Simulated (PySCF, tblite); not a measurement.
# C₂H₆S₂Zn: changes of charge, part 3 of 3

tblite 0.8.0 and PySCF 2.14.0. Atoms count from 0. Earlier steps stand in the parts before.

## Step 10: Single point (C2H6S2Zn): PBE0-D3(BJ)/ma-def2-SVP

Geometry: PBE-D3(BJ)/ma-def2-SVP, that of another charge or spin state.

What the job is given:

```
{"job": {"kind": "sp", "xc": "PBE0", "basis": "ma-def2-SVP", "d3": "d3bj", "grid": 2}, "charge": 0, "multiplicity": 1}
Zn    -0.026226    -0.011230    -0.012963
S      1.207003    -0.344276     1.930507
C      0.212203    -1.590732     2.844496
H     -0.871802    -1.353748     2.809003
H      0.535056    -1.598595     3.906685
H      0.356798    -2.611331     2.432521
S      1.021616     1.106639    -1.764343
C     -0.387224     1.532403    -2.866391
H     -1.111454     0.694335    -2.941837
H      0.003710     1.752075    -3.882090
H     -0.933257     2.428998    -2.504814
```

The program printed:

```text
coarse grid: 45264 points
cycle   1  E = -2654.3784787655  dE = -3.203e-01  |g| = 5.329e-01  |ddm| = 3.490e+00
cycle   2  E = -2654.2413970140  dE =  1.371e-01  |g| = 8.991e-01  |ddm| = 2.196e+00
cycle   3  E = -2654.4573941693  dE = -2.160e-01  |g| = 4.975e-02  |ddm| = 1.414e+00
cycle   4  E = -2654.4579496958  dE = -5.555e-04  |g| = 2.785e-02  |ddm| = 1.035e-01
cycle   5  E = -2654.4581488213  dE = -1.991e-04  |g| = 7.781e-03  |ddm| = 3.605e-02
cycle   6  E = -2654.4581670691  dE = -1.825e-05  |g| = 1.354e-03  |ddm| = 1.395e-02
cycle   7  E = -2654.4581676044  dE = -5.353e-07  |g| = 2.359e-04  |ddm| = 2.550e-03
final grid: 91184 points
cycle   8  E = -2654.4580969678  dE = -5.194e-08  |g| = 2.059e-04  |ddm| = 1.314e-03
cycle   9  E = -2654.4580969629  dE =  4.842e-09  |g| = 2.761e-04  |ddm| = 5.647e-04
cycle  10  E = -2654.4580969779  dE = -1.497e-08  |g| = 3.526e-05  |ddm| = 3.512e-04
cycle  11  E = -2654.4580969782  dE = -2.992e-10  |g| = 6.724e-06  |ddm| = 6.182e-05
converged SCF energy = -2654.4580969782
```

Wall time 3.2 s (1 thread of AMD EPYC 9R45, shared host); peak memory 0.59 GiB.

## Step 11: Single point (C₂H₆S₂Zn− (doublet)): PBE0-D3(BJ)/ma-def2-SVP

Geometry: PBE-D3(BJ)/ma-def2-SVP.

Settings changed since step 10:

```diff
@@ -1,2 +1,2 @@
-{"job": {"kind": "sp", "xc": "PBE0", "basis": "ma-def2-SVP", "d3": "d3bj", "grid": 2}, "charge": 0, "multiplicity": 1}
+{"job": {"kind": "sp", "xc": "PBE0", "basis": "ma-def2-SVP", "d3": "d3bj", "grid": 2}, "charge": -1, "multiplicity": 2}
 Zn    -0.026226    -0.011230    -0.012963
```

The program printed:

```text
final grid: 91184 points
cycle   1  E = -2654.4995126471  dE = -6.950e-03  |g| = 1.799e-01  |ddm| = 1.842e+00
cycle   2  E = -2654.4930986509  dE =  6.414e-03  |g| = 2.510e-01  |ddm| = 1.394e+00
cycle   3  E = -2654.5164736821  dE = -2.338e-02  |g| = 2.709e-02  |ddm| = 4.941e-01
cycle   4  E = -2654.5168637467  dE = -3.901e-04  |g| = 3.892e-03  |ddm| = 7.779e-02
cycle   5  E = -2654.5168743731  dE = -1.063e-05  |g| = 9.217e-04  |ddm| = 2.608e-02
cycle   6  E = -2654.5168761118  dE = -1.739e-06  |g| = 4.712e-04  |ddm| = 1.489e-02
cycle   7  E = -2654.5168763703  dE = -2.585e-07  |g| = 1.690e-04  |ddm| = 4.251e-03
cycle   8  E = -2654.5168764119  dE = -4.158e-08  |g| = 4.354e-05  |ddm| = 2.621e-03
cycle   9  E = -2654.5168764142  dE = -2.267e-09  |g| = 2.129e-05  |ddm| = 2.617e-04
converged SCF energy = -2654.5168764142
```

Wall time 37 s (1 thread of AMD EPYC 9R45, shared host); peak memory 0.68 GiB.

## Step 12: Single point (C2H6S2Zn): PBE0-D3(BJ)/ma-def2-SVP in acetonitrile

Geometry: PBE-D3(BJ)/ma-def2-SVP.

What the job is given:

```
{"job": {"kind": "sp", "xc": "PBE0", "basis": "ma-def2-SVP", "d3": "d3bj", "grid": 2, "solvent": "acetonitrile"}, "charge": 0, "multiplicity": 1}
Zn     0.958331     0.435954     0.018935
S      1.005453     0.183846     2.191361
C      0.452034    -1.571392     2.338095
H     -0.561935    -1.725872     1.922676
H      0.420168    -1.799079     3.420939
H      1.161733    -2.271853     1.858548
S      0.857118     0.651529    -2.155565
C     -0.814546     1.407964    -2.355336
H     -1.618169     0.755473    -1.964232
H     -0.970382     1.533130    -3.444128
H     -0.878988     2.404971    -1.879745
```

The program printed:

```text
final grid: 91184 points
cycle   1  E = -2654.5179973579  dE = -5.146e-03  |g| = 5.920e-02  |ddm| = 5.091e-01
cycle   2  E = -2654.5180932782  dE = -9.592e-05  |g| = 7.165e-02  |ddm| = 2.786e-01
cycle   3  E = -2654.5191002035  dE = -1.007e-03  |g| = 1.156e-02  |ddm| = 1.032e-01
cycle   4  E = -2654.5191240296  dE = -2.383e-05  |g| = 2.680e-03  |ddm| = 1.706e-02
cycle   5  E = -2654.5191257635  dE = -1.734e-06  |g| = 8.460e-04  |ddm| = 6.808e-03
cycle   6  E = -2654.5191260251  dE = -2.616e-07  |g| = 1.604e-04  |ddm| = 2.539e-03
cycle   7  E = -2654.5191260317  dE = -6.643e-09  |g| = 5.972e-05  |ddm| = 2.586e-04
converged SCF energy = -2654.5191260317
```

Wall time 2.8 s (1 thread of AMD EPYC 9R45, shared host); peak memory 0.66 GiB.

## Step 13: Single point (C₂H₆S₂Zn− (doublet)): PBE0-D3(BJ)/ma-def2-SVP in acetonitrile

Geometry: PBE-D3(BJ)/ma-def2-SVP.

What the job is given:

```
{"job": {"kind": "sp", "xc": "PBE0", "basis": "ma-def2-SVP", "d3": "d3bj", "grid": 2, "solvent": "acetonitrile"}, "charge": -1, "multiplicity": 2}
Zn    -0.026226    -0.011230    -0.012963
S      1.207003    -0.344276     1.930507
C      0.212203    -1.590732     2.844496
H     -0.871802    -1.353748     2.809003
H      0.535056    -1.598595     3.906685
H      0.356798    -2.611331     2.432521
S      1.021616     1.106639    -1.764343
C     -0.387224     1.532403    -2.866391
H     -1.111454     0.694335    -2.941837
H      0.003710     1.752075    -3.882090
H     -0.933257     2.428998    -2.504814
```

The program printed:

```text
final grid: 91184 points
cycle   1  E = -2654.5953399158  dE = -4.192e-03  |g| = 3.008e-02  |ddm| = 1.007e+00
cycle   2  E = -2654.5954973291  dE = -1.574e-04  |g| = 3.080e-02  |ddm| = 1.622e-01
cycle   3  E = -2654.5961011544  dE = -6.038e-04  |g| = 3.417e-03  |ddm| = 6.135e-02
cycle   4  E = -2654.5961103426  dE = -9.188e-06  |g| = 1.960e-03  |ddm| = 2.080e-02
cycle   5  E = -2654.5961132390  dE = -2.896e-06  |g| = 5.617e-04  |ddm| = 1.207e-02
cycle   6  E = -2654.5961135293  dE = -2.903e-07  |g| = 1.784e-04  |ddm| = 4.035e-03
cycle   7  E = -2654.5961135464  dE = -1.709e-08  |g| = 9.310e-05  |ddm| = 5.648e-04
cycle   8  E = -2654.5961135513  dE = -4.934e-09  |g| = 1.589e-05  |ddm| = 2.173e-04
converged SCF energy = -2654.5961135513
```

Wall time 5 s (1 thread of AMD EPYC 9R45, shared host); peak memory 0.65 GiB.

## Step 14: Changes of charge: PBE0-D3(BJ)/ma-def2-SVP

This step combines the energies above: geometries from PBE-D3(BJ)/ma-def2-SVP, zero-point and thermal terms from GFN2-xTB.

What the job is given:

```
{"job": {"kind": "rx", "dirs": [-1], "deep": 3, "geom": {"xc": "PBE", "basis": "ma-def2-SVP", "d3": "d3bj", "grid": 1}, "level": {"xc": "PBE0", "basis": "ma-def2-SVP", "d3": "d3bj", "solvents": ["acetonitrile"]}}, "charge": 0, "multiplicity": 1}
Zn     0.958331     0.435954     0.018935
S      1.005453     0.183846     2.191361
C      0.452034    -1.571392     2.338095
H     -0.561935    -1.725872     1.922676
H      0.420168    -1.799079     3.420939
H      1.161733    -2.271853     1.858548
S      0.857118     0.651529    -2.155565
C     -0.814546     1.407964    -2.355336
H     -1.618169     0.755473    -1.964232
H     -0.970382     1.533130    -3.444128
H     -0.878988     2.404971    -1.879745
```

Output (the driver's rows laid out field by field):

```text
ionisation and electron attachment, PBE0-D3(BJ)/ma-def2-SVP // PBE-D3(BJ)/ma-def2-SVP

row 1
  change                  reduction
  charge                  -1
  multiplicity            2
  vertical_ev             -0.086
  vertical_s2             0.751
  formula                 C2H6S2Zn
  kept                    yes
  pieces                  1
  point_group             C2
  faults                  thermal_terms_from_another_structure
  adiabatic_electronic_ev 0.7047
  adiabatic_ev            0.7162
  free_energy_ev          0.6912
  s2                      0.752
  bonds_moved             0 6 2.188 2.327; 0 1 2.188 2.326; 1 2 1.846 1.838; 6 7 1.846 1.839
  spin_on                 0 Zn 0.642; 1 S 0.162; 6 S 0.161
  charge_moved            0 Zn -0.52; 6 S -0.156; 1 S -0.156
  vertical_back_ev        1.5995
  relaxation_parent_ev    0.8948
  relaxation_ion_ev       0.7907
  reorganisation_ev       1.6855
  solution                solvent acetonitrile, absolute_potential_v 2.0814, solvation_parent_kj -73.9, solvation_ion_kj -208.04
```

Run time: 7 min. Hardware: 1 thread of AMD EPYC 9R45, shared host; peak memory 0.65 GiB.

Energy taken up on oxidation, or given off on reduction (eV; adiabatic with zero-point energy):

| change | product | vertical | adiabatic | free energy | reorganisation | ⟨S²⟩ |
| --- | --- | --- | --- | --- | --- | --- |
| reduction (multiplicity 2) | C2H6S2Zn | -0.09 | 0.72 | 0.69 | 1.69 | 0.75 |

On reduction to multiplicity 2 charge changes most on Zn0 (-0.52 e), S6 (-0.16 e), S1 (-0.16 e); the spin sits on Zn0 (0.64), S1 (0.16), S6 (0.16); the bond Zn0–S6 goes from 2.188 to 2.327 Å; the absolute potential is 2.08 V in acetonitrile.

The driver flags rows whose values are rough: thermal terms taken from another structure (reduction).

## Step 15: Summary of results

The summary covers parts 1 to 3.

| quantity | value |
| --- | --- |
| strongest single infrared mode (GFN2-xTB) | 296 cm⁻¹, 102 km/mol |
| zero-point energy (GFN2-xTB) | 46.9 kcal/mol |
| point group | C2 |
| rotational constants (main isotopes) | 6.38, 0.90, 0.89 GHz |
| surface potential, least and greatest | -1.10 V and 1.94 V |
| electron affinity (PBE0-D3(BJ)/ma-def2-SVP) | vertical -0.09 eV, adiabatic 0.72 eV (unbound at the start geometry) |

The lowest mode is imaginary (27i cm⁻¹), so the xTB geometry is not a minimum. The strongest single mode, at 296 cm⁻¹, has its largest shares on Zn0, S1 and S6 (the list is cut at 3 atoms). GFN2-xTB is a fitted tight-binding method: band positions and strengths are rough. Its intensities can rank the bands wrongly. Over 14 steps the energy fell by 0.259 eV; of the close pairs, Zn0–S6 changed most, 2.314 to 2.188 Å (PBE/ma-def2-SVP). By nearest atom (PBE0/ma-def2-SVP), the HOMO sits on S1, S6 about 41 % each; Zn0 6 % and the LUMO on Zn0 34 %; S1, S6 about 17 % each. At PBE0-D3(BJ)/ma-def2-SVP, relaxation with the zero-point term after reduction moves the energy given off from -0.09 eV (vertical) to 0.72 eV (adiabatic, with zero-point energy). The driver flags rows whose values are rough: thermal terms taken from another structure (reduction).
